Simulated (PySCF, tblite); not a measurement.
# CH13BN2Si3: geometry, infrared bands and NMR shifts

Aim: predict the infrared bands and NMR shifts of CH13BN2Si3 (`BN(C)[SiH2]N([SiH3])[SiH3]`).

The runs use tblite 0.8.0 and PySCF 2.14.0, with density-fitted response routines of our own; the level of theory stands in each step. All values are computed, except where a source is named. Atoms count from 0, in the outputs and in this text.

## 1. The starting structure

20 atoms, charge 0, multiplicity 1; geometry from: force field or distance geometry start.

Bonds of the start (Å): B0–N1 1.49, N1–C2 1.45, N1–Si3 1.77, Si3–N4 1.78, N4–Si5 1.78, N4–Si6 1.77, B0–H7 1.20, B0–H8 1.19, C2–H9 1.12, C2–H10 1.11, C2–H11 1.09, Si3–H12 1.46, Si3–H13 1.47, Si5–H14 1.46, Si5–H15 1.45, Si5–H16 1.46, Si6–H17 1.47, Si6–H18 1.45, Si6–H19 1.47.

## 2. Relaxing the molecule with GFN2-xTB

Job settings and geometry (Å):

```
{"job": {"kind": "relax", "xc": "GFN2-xTB", "basis": "xTB"}, "charge": 0, "multiplicity": 1}
B      1.685400    -0.018900    -2.014400
N      1.555300    -0.416600    -0.584300
C      2.805100    -0.688900     0.099200
Si     0.383400     0.516000     0.359600
N     -1.223300     0.144800    -0.310000
Si    -2.310100     1.520000     0.016700
Si    -1.950700    -1.335400     0.344600
H      1.580700     1.120200    -2.365600
H      1.328500    -0.814500    -2.827500
H      2.655400    -0.648200     1.203900
H      3.075700    -1.745700    -0.130700
H      3.627800    -0.034000    -0.181900
H      0.637500     1.950700     0.324000
H      0.527900     0.084000     1.757200
H     -2.487500     1.614600     1.463700
H     -3.599400     1.226900    -0.582900
H     -1.780300     2.784600    -0.490900
H     -1.941100    -1.335000     1.819200
H     -1.245200    -2.501000    -0.165900
H     -3.330200    -1.413100    -0.146600
```

Run with:

```
$ OMP_NUM_THREADS=1 python probes_run.py task.json out
```

The driver reads the jobs from task.json and runs them one after another.

The log of the run:

```text
step      E/eV     max force
  0    -574.41482    1.969
  1    -574.59124    1.517
  2    -574.74558    0.758
  3    -574.80817    0.798
  4    -574.85300    0.486
  5    -574.87277    0.360
  6    -574.90292    0.444
  7    -574.94338    0.555
  8    -575.00121    0.706
  9    -575.06425    0.803
 10    -575.14949    0.856
 11    -575.24810    0.771
 12    -575.35409    0.888
 13    -575.47072    0.845
 14    -575.56878    0.680
 15    -575.61157    0.462
 16    -575.62457    0.844
 17    -575.66183    0.493
 18    -575.69546    0.395
 19    -575.72675    0.490
 20    -575.75273    0.503
 21    -575.78246    0.388
 22    -575.80814    0.309
 23    -575.82319    0.258
 24    -575.83792    0.303
 25    -575.85396    0.409
 26    -575.87085    0.409
 27    -575.88339    0.295
 28    -575.89145    0.234
 29    -575.89652    0.234
 30    -575.90357    0.203
 31    -575.91008    0.237
 32    -575.91589    0.164
 33    -575.91910    0.175
 34    -575.92137    0.125
 35    -575.92383    0.116
 36    -575.92600    0.110
 37    -575.92740    0.068
 38    -575.92826    0.060
 39    -575.92923    0.079
 40    -575.93042    0.095
 41    -575.93148    0.083
 42    -575.93215    0.053
 43    -575.93264    0.049
 44    -575.93320    0.058
 45    -575.93392    0.077
 46    -575.93476    0.064
 47    -575.93569    0.089
 48    -575.93679    0.104
 49    -575.93807    0.087
 50    -575.93924    0.085
 51    -575.94001    0.055
 52    -575.94048    0.043
 53    -575.94093    0.051
 54    -575.94150    0.073
 55    -575.94228    0.089
 56    -575.94330    0.086
 57    -575.94452    0.095
 58    -575.94568    0.096
 59    -575.94654    0.069
 60    -575.94718    0.062
 61    -575.94782    0.064
 62    -575.94852    0.075
 63    -575.94908    0.057
 64    -575.94938    0.030
 65    -575.94954    0.028
 66    -575.94972    0.038
 67    -575.94999    0.050
 68    -575.95036    0.049
 69    -575.95069    0.040
 70    -575.95094    0.040
 71    -575.95113    0.027
 72    -575.95132    0.031
 73    -575.95154    0.035
 74    -575.95180    0.042
 75    -575.95213    0.047
 76    -575.95254    0.045
 77    -575.95294    0.043
 78    -575.95327    0.039
 79    -575.95355    0.044
 80    -575.95387    0.049
 81    -575.95440    0.058
 82    -575.95533    0.071
 83    -575.95667    0.116
 84    -575.95852    0.120
 85    -575.96028    0.174
 86    -575.96343    0.112
 87    -575.96544    0.113
 88    -575.96791    0.131
 89    -575.96885    0.139
 90    -575.96994    0.085
 91    -575.97080    0.078
 92    -575.97252    0.118
 93    -575.97366    0.117
 94    -575.97599    0.125
 95    -575.97827    0.111
 96    -575.97896    0.185
 97    -575.98109    0.092
 98    -575.98226    0.098
 99    -575.98406    0.081
100    -575.98493    0.065
101    -575.98588    0.059
102    -575.98624    0.068
103    -575.98657    0.040
104    -575.98689    0.046
105    -575.98733    0.047
106    -575.98774    0.052
107    -575.98813    0.039
108    -575.98834    0.028
109    -575.98846    0.022
110    -575.98856    0.024
111    -575.98867    0.031
112    -575.98880    0.026
113    -575.98888    0.018
114    -575.98892    0.012
115    -575.98894    0.015
116    -575.98898    0.015
117    -575.98904    0.021
118    -575.98912    0.017
119    -575.98920    0.017
120    -575.98928    0.021
121    -575.98938    0.026
122    -575.98952    0.030
123    -575.98972    0.030
124    -575.98997    0.033
125    -575.99032    0.040
126    -575.99085    0.066
127    -575.99161    0.086
128    -575.99250    0.080
129    -575.99339    0.057
130    -575.99417    0.055
131    -575.99491    0.061
132    -575.99595    0.068
133    -575.99761    0.106
134    -575.99932    0.130
135    -575.99853    0.147
136    -576.00218    0.092
137    -576.00309    0.053
138    -576.00412    0.053
139    -576.00569    0.071
140    -576.00683    0.068
141    -576.00840    0.071
142    -576.01008    0.131
143    -576.01110    0.081
144    -576.01177    0.097
145    -576.01279    0.079
146    -576.01343    0.058
147    -576.01489    0.078
148    -576.01626    0.112
149    -576.01777    0.093
150    -576.01860    0.066
151    -576.01898    0.049
152    -576.01928    0.044
153    -576.01968    0.040
154    -576.02024    0.042
155    -576.02065    0.046
156    -576.02108    0.035
157    -576.02145    0.035
158    -576.02178    0.036
159    -576.02207    0.033
160    -576.02243    0.036
161    -576.02282    0.037
162    -576.02316    0.035
163    -576.02336    0.037
164    -576.02350    0.023
165    -576.02358    0.017
166    -576.02364    0.014
167    -576.02371    0.019
168    -576.02378    0.020
169    -576.02387    0.022
170    -576.02396    0.020
171    -576.02402    0.015
172    -576.02407    0.018
173    -576.02413    0.017
174    -576.02419    0.014
175    -576.02425    0.016
176    -576.02430    0.015
177    -576.02435    0.015
178    -576.02440    0.020
179    -576.02445    0.019
180    -576.02451    0.017
181    -576.02456    0.015
182    -576.02461    0.015
183    -576.02466    0.016
184    -576.02470    0.016
185    -576.02474    0.017
186    -576.02478    0.012
187    -576.02482    0.013
188    -576.02486    0.016
189    -576.02490    0.013
190    -576.02493    0.011
191    -576.02495    0.008
```

Hardware: 1 thread of Arm Neoverse V2, shared host.

The steps of the relaxation: (not every step is listed)

```tsv
step	energy from step 0 (eV)	largest force (eV/Å)
0	0.0000	1.9690
1	-0.1764	1.5173
2	-0.3308	0.7578
3	-0.3934	0.7977
4	-0.4382	0.4858
5	-0.4579	0.3598
6	-0.4881	0.4444
7	-0.5286	0.5546
8	-0.5864	0.7059
25	-1.4391	0.4093
42	-1.5173	0.0525
59	-1.5317	0.0691
76	-1.5377	0.0453
93	-1.5588	0.1167
110	-1.5737	0.0238
127	-1.5768	0.0858
144	-1.5969	0.0975
161	-1.6080	0.0372
178	-1.6096	0.0198
186	-1.6100	0.0122
187	-1.6100	0.0132
188	-1.6100	0.0158
189	-1.6101	0.0128
190	-1.6101	0.0112
191	-1.6101	0.0081
```

Distances of close pairs at the start and the end, largest changes first:

```tsv
bond	before (Å)	after (Å)	change (Å)
B0–N1	1.490	1.391	-0.099
Si3–N4	1.780	1.732	-0.048
N4–Si5	1.783	1.745	-0.038
N4–Si6	1.774	1.745	-0.030
C2–H10	1.115	1.088	-0.027
B0–H7	1.197	1.170	-0.026
C2–H9	1.116	1.092	-0.024
N1–Si3	1.770	1.750	-0.021
```

The final coordinates are the input of the step that follows.

## 3. Infrared spectrum with GFN2-xTB

Job settings and geometry (Å):

```
{"job": {"kind": "ir", "xc": "GFN2-xTB", "basis": "xTB"}, "charge": 0, "multiplicity": 1}
B      1.158857    -0.378339    -1.762471
N      1.488377    -0.158398    -0.428808
C      2.870578    -0.159690     0.013153
Si     0.365221     0.143205     0.878251
N     -1.295616     0.177740     0.388740
Si    -1.922936     1.660195    -0.284727
Si    -2.148325    -1.339408     0.262530
H      0.032537    -0.370971    -2.080335
H      2.010244    -0.569839    -2.547933
H      3.021743    -0.914665     0.787082
H      3.536307    -0.371541    -0.820322
H      3.135137     0.810781     0.437610
H      0.702956     1.450849     1.451889
H      0.531491    -0.936011     1.858157
H     -1.521679     2.742555     0.616902
H     -3.378685     1.527611    -0.303513
H     -1.416499     1.917063    -1.635430
H     -1.914017    -2.072066     1.509451
H     -1.694685    -2.136529    -0.880058
H     -3.566156    -1.011862     0.127098
```

The log of the run:

```text
mode    cm-1     km/mol
  1      22.9      0.04
  2      35.7      0.84
  3      50.1      0.38
  4      83.0      1.17
  5     111.5      2.93
  6     117.5      0.04
  7     209.4      0.01
  8     218.1      0.00
  9     238.6      4.73
 10     266.8      0.15
 11     312.3      7.02
 12     389.0      8.49
 13     445.6      0.01
 14     511.6      7.30
 15     533.2     52.59
 16     557.2      1.28
 17     575.2     38.78
 18     584.2    109.55
 19     607.4     66.89
 20     633.2      2.45
 21     691.1     20.27
 22     759.9      6.78
 23     761.1     55.96
 24     768.9    225.61
 25     772.5      1.32
 26     788.7    492.26
 27     793.7    463.42
 28     799.7    787.65
 29     836.4    102.88
 30     853.8    104.17
 31     896.2     15.54
 32     982.1    462.34
 33     986.2    555.11
 34    1041.3     66.68
 35    1110.7      0.55
 36    1168.4     89.93
 37    1191.4     23.63
 38    1385.4    169.89
 39    1426.7     32.96
 40    1489.0      6.22
 41    1500.2      8.59
 42    2206.4    103.23
 43    2219.6      3.18
 44    2225.9    475.62
 45    2236.7    275.63
 46    2238.5    568.97
 47    2246.6    415.44
 48    2254.5      5.16
 49    2273.4    567.16
 50    2592.8    183.38
 51    2637.0    191.88
 52    2955.1     46.80
 53    2974.9     47.50
 54    3024.0     31.85
```

The strongest bands and the atoms that carry them (share of the mass-weighted mode):

```tsv
cm⁻¹	km/mol	atoms
789	492.3	H12 17 %, H13 17 %, H17 16 %, H14 15 %
794	463.4	H16 22 %, H18 20 %, H12 11 %, H13 11 %
800	787.6	H17 20 %, H14 18 %, H18 18 %, H16 16 %
982	462.3	N4 78 %
986	555.1	N4 74 %, Si3 17 %
2226	475.6	H16 26 %, H17 23 %, H18 18 %, H14 16 %
2238	569.0	H14 51 %, H13 18 %, H16 15 %
2273	567.2	H19 57 %, H15 39 %
```

## 4. Shielding tensors: PBE0/pcSseg-1

Same as in step 3 but for these lines:

```diff
@@ -1,2 +1,2 @@
-{"job": {"kind": "ir", "xc": "GFN2-xTB", "basis": "xTB"}, "charge": 0, "multiplicity": 1}
+{"job": {"kind": "nmr", "xc": "PBE0", "basis": "pcSseg-1"}, "charge": 0, "multiplicity": 1}
 B      1.158857    -0.378339    -1.762471
```

Method: GIAO PBE0/pcSseg-1 NMR shielding, non-relativistic, gas phase.

The log of the run:

```text
coarse grid: 17232 points
cycle   1  E = -1048.1126593073  dE =  3.958e-01  |g| = 5.218e-01  |ddm| = 3.909e+00
cycle   2  E = -1048.0541894613  dE =  5.847e-02  |g| = 7.316e-01  |ddm| = 1.057e+00
cycle   3  E = -1048.1708386309  dE = -1.166e-01  |g| = 9.371e-02  |ddm| = 7.018e-01
cycle   4  E = -1048.1728190706  dE = -1.980e-03  |g| = 2.416e-02  |ddm| = 1.135e-01
cycle   5  E = -1048.1729576963  dE = -1.386e-04  |g| = 8.702e-03  |ddm| = 3.172e-02
cycle   6  E = -1048.1729717702  dE = -1.407e-05  |g| = 3.263e-03  |ddm| = 8.470e-03
cycle   7  E = -1048.1729740420  dE = -2.272e-06  |g| = 4.024e-04  |ddm| = 2.368e-03
final grid: 150016 points
cycle   8  E = -1048.2072389694  dE = -3.282e-05  |g| = 7.640e-03  |ddm| = 2.760e-02
cycle   9  E = -1048.2072268840  dE =  1.209e-05  |g| = 1.069e-02  |ddm| = 1.531e-02
cycle  10  E = -1048.2072523207  dE = -2.544e-05  |g| = 1.246e-03  |ddm| = 9.143e-03
cycle  11  E = -1048.2072526729  dE = -3.522e-07  |g| = 2.217e-04  |ddm| = 1.078e-03
cycle  12  E = -1048.2072526831  dE = -1.015e-08  |g| = 4.979e-05  |ddm| = 1.937e-04
cycle  13  E = -1048.2072526836  dE = -5.475e-10  |g| = 2.099e-05  |ddm| = 6.373e-05
converged SCF energy = -1048.2072526836

GIAO shielding tensors (ppm)
atom      isotropic    diamagn.    paramagn.     s11        s22        s33       span
  0 B       58.537     200.393    -141.857     26.129     35.001    114.481     88.352
  1 N      128.188     329.617    -201.429     -1.893    147.008    239.449    241.342
  2 C      146.977     242.911     -95.934    122.817    129.841    188.272     65.456
  3 Si     371.785     884.153    -512.368    335.399    357.288    422.669     87.270
  4 N      254.178     333.402     -79.224    208.191    266.189    288.154     79.963
  5 Si     389.785     880.706    -490.921    339.214    359.504    470.636    131.422
  6 Si     389.937     880.732    -490.796    339.725    359.740    470.344    130.619
  7 H       26.841      35.259      -8.418     24.650     25.876     29.997      5.347
  8 H       26.504      32.690      -6.187     24.744     26.564     28.204      3.460
  9 H       28.751      28.397       0.354     24.443     26.951     34.860     10.416
 10 H       28.181      28.216      -0.034     24.405     26.832     33.307      8.902
 11 H       28.719      28.362       0.357     24.414     26.890     34.853     10.439
 12 H       26.634      32.486      -5.852     22.914     25.977     31.009      8.095
 13 H       26.625      32.496      -5.870     22.904     25.948     31.024      8.121
 14 H       26.819      29.915      -3.096     23.210     25.181     32.065      8.855
 15 H       26.856      29.857      -3.001     23.267     25.510     31.790      8.523
 16 H       26.764      30.442      -3.678     22.652     25.575     32.066      9.414
 17 H       26.804      29.906      -3.102     23.180     25.142     32.091      8.910
 18 H       26.756      30.474      -3.718     22.636     25.571     32.061      9.425
 19 H       26.863      29.890      -3.027     23.280     25.533     31.777      8.497
```

It took 41 s on 1 thread of Arm Neoverse V2, shared host; peak memory 0.92 GiB.

Shifts follow as δ = σ(reference) − σ, with reference shieldings (ppm) from runs at the same level and on the same kind of geometry: 1H TMS 31.72, 13C TMS 186.9, 29Si TMS 349.2, 15N NH3 267.7, 11B BF3·OEt2 100.1. The references are single molecules in the gas phase, so shifts against H2O, NH3, PH3, H3PO4 or CFCl3 are not on the usual liquid scales and can be off by tens of ppm. Atoms listed in one row are averaged.

```tsv
atoms	environment	σ (ppm)	δ (ppm)	δ scaled to CDCl3
C2	methyl carbon bonded to N	147.0	39.9	37.1
H12, H13	hydrogen on a silicon bonded to 2 N	26.63	5.09	–
H7, H8	hydrogen on a boron bonded to N	26.67	5.04	–
H14, H15, H16, H17, H18, H19	hydrogen on a silicon bonded to N	26.81	4.91	–
H9, H10, H11	hydrogen on a methyl carbon bonded to N	28.55	3.17	3.09
B0	boron bonded to N, 2 H	58.5	41.5	–
N1	nitrogen bonded to C, B, Si	128.2	139.5	–
N4	nitrogen bonded to 3 Si	254.2	13.6	–
Si3	silicon bonded to 2 N, 2 H	371.8	-22.6	–
Si5, Si6	silicon bonded to N, 3 H	389.9	-40.7	–
```

The scaled column applies a straight-line fit of computed shieldings to shifts measured in CDCl3 (root-mean-square error 0.16 ppm for H, 1.9 ppm for C).

The run also stored atomic charges by several schemes (e):

```tsv
atoms	Mulliken	IAO	Hirshfeld	ESP fit
B0	0.14	-0.04	0.09	0.08
N1	-0.77	-0.48	-0.19	-0.05
C2	-0.07	-0.30	-0.06	-0.38
Si3	0.90	0.99	0.40	0.39
N4	-1.08	-1.02	-0.33	-0.43
Si5, Si6	0.62	0.74	0.35	0.44
```

Mayer bond orders: B0–N1 1.31, N1–C2 0.93, N1–Si3 0.84, Si3–N4 0.93, N4–Si5 0.88, N4–Si6 0.88.

## 5. Summary of results

| quantity | value |
| --- | --- |
| strongest single infrared mode (GFN2-xTB) | 800 cm⁻¹, 788 km/mol |
| zero-point energy (GFN2-xTB) | 85.2 kcal/mol |
| 13C shifts against TMS (PBE0/pcSseg-1) | 39.9 ppm |
| 1H shifts against TMS (PBE0/pcSseg-1, means over atoms taken as alike) | 5.09, 5.04, 4.91, 3.17 ppm |
| 11B shifts against BF3·OEt2 (PBE0/pcSseg-1) | 41.5 ppm |
| 15N shifts against NH3 (PBE0/pcSseg-1) | 139.5, 13.6 ppm |
| 29Si shifts against TMS (PBE0/pcSseg-1, means over atoms taken as alike) | -22.6, -40.7 ppm |

What this shows: Over 191 steps the energy fell by 1.610 eV; of the close pairs, B0–N1 changed most, 1.490 to 1.391 Å. All 54 modes are real, so the xTB geometry is a minimum. The strongest single mode, at 800 cm⁻¹, has its largest shares on H17, H14, H18 and H16 (the list is cut at 4 atoms). Unscaled tight-binding wavenumbers are off by several per cent, some by more. Its intensities can rank the bands wrongly. At PBE0/pcSseg-1: Shielding is most anisotropic at N1 (span 241 ppm, paramagnetic term -201 ppm).
